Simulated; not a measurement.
# RuS2: the cost of one run

Method: DFT PBE+D3(BJ), scalar-relativistic, plane waves, PAW.

2 further runs of the same task are left out: 2 set aside as unsound or not needed.

## Step 1: The starting structure

The structure is hexagonal, space group P-6m2 (No. 187). Conventional cell: a = 3.242 Å, b = 3.242 Å, c = 32.000 Å, α = 90.00°, β = 90.00°, γ = 120.00°. Ru (site symmetry -6m2) is surrounded by 6 S at 2.41 Å. S (site symmetry 3m) is surrounded by 3 Ru at 2.41 Å.

Coordinates:

```
Ru S
1.0
     3.24233    0.00000    0.00000
    -1.62116    2.80794    0.00000
     0.00000    0.00000   32.00000
Ru S
1 2
Direct
  0.00000 0.00000 0.50000
  0.33333 0.66667 0.54756
  0.33333 0.66667 0.45244
```

## Step 7: Plan of the scan

Atoms count from 1 in the order of the input.

The upper layer of a bilayer is slid over the lower one; relaxed at each slide: nothing; the origin of the map has S6 above S2; the distance between the facing planes is held at 3.69 Å.

- slide of the upper layer along the first cell vector, from S6 above S2: 6 values from 0.000 to 0.833, periodic
- slide of the upper layer along the second cell vector, from S6 above S2: 6 values from 0.000 to 0.833, periodic

Nothing else is relaxed. Points are written as (first, second).

The two vectors of the plane (Å): (3.303, 0.000, 0.000); (-1.652, 2.861, 0.000).

(The set-up runs are not shown.)

## Step 8: Point (0/6, 0/6) of the map's two axes

Contents of input.yaml:

```yaml
crystal:
  lattice:
    - [3.3031822051, 0.0, 0.0]
    - [-1.6515911026, 2.860639703, 0.0]
    - [0.0, 0.0, 23.1171320846]
  atoms:
    - { symbol: Ru, position: [0.0, 0.0, 0.2554072451] }
    - { symbol: S, position: [0.3333333333, 0.6666666667, 0.3161536654] }
    - { symbol: S, position: [0.3333333333, 0.6666666667, 0.1946608249] }
    - { symbol: Ru, position: [0.6666666667, 1.3333333333, 0.5365219621] }
    - { symbol: S, position: [0.3333333333, 0.6666666667, 0.5972683823] }
    - { symbol: S, position: [0.3333333333, 0.6666666667, 0.4757755418] }
basis:
  ecutwfc: 420
kpoints:
  mp_grid: { grid: [12, 12, 1] }
hamiltonian:
  xc: pbe
  dispersion: d3bj
scf:
  occupations: { method: gaussian, width: 0.1 }
output:
  forces: true
  eigenvalues: true
efield:
  axis: 3
  dipole_correction: true
  ramp_width: 0.04
```

Command:

```bash
$ dft run input.yaml --threads 1 --pin off --max-ram 3072MiB --backend cpu --events-out ev --progress --plain --runs-dir out
```

What time and memory should one allow on 1 thread of AMD EPYC (Zen 3), shared host?

About 21 s, with a peak of 0.45 GiB.
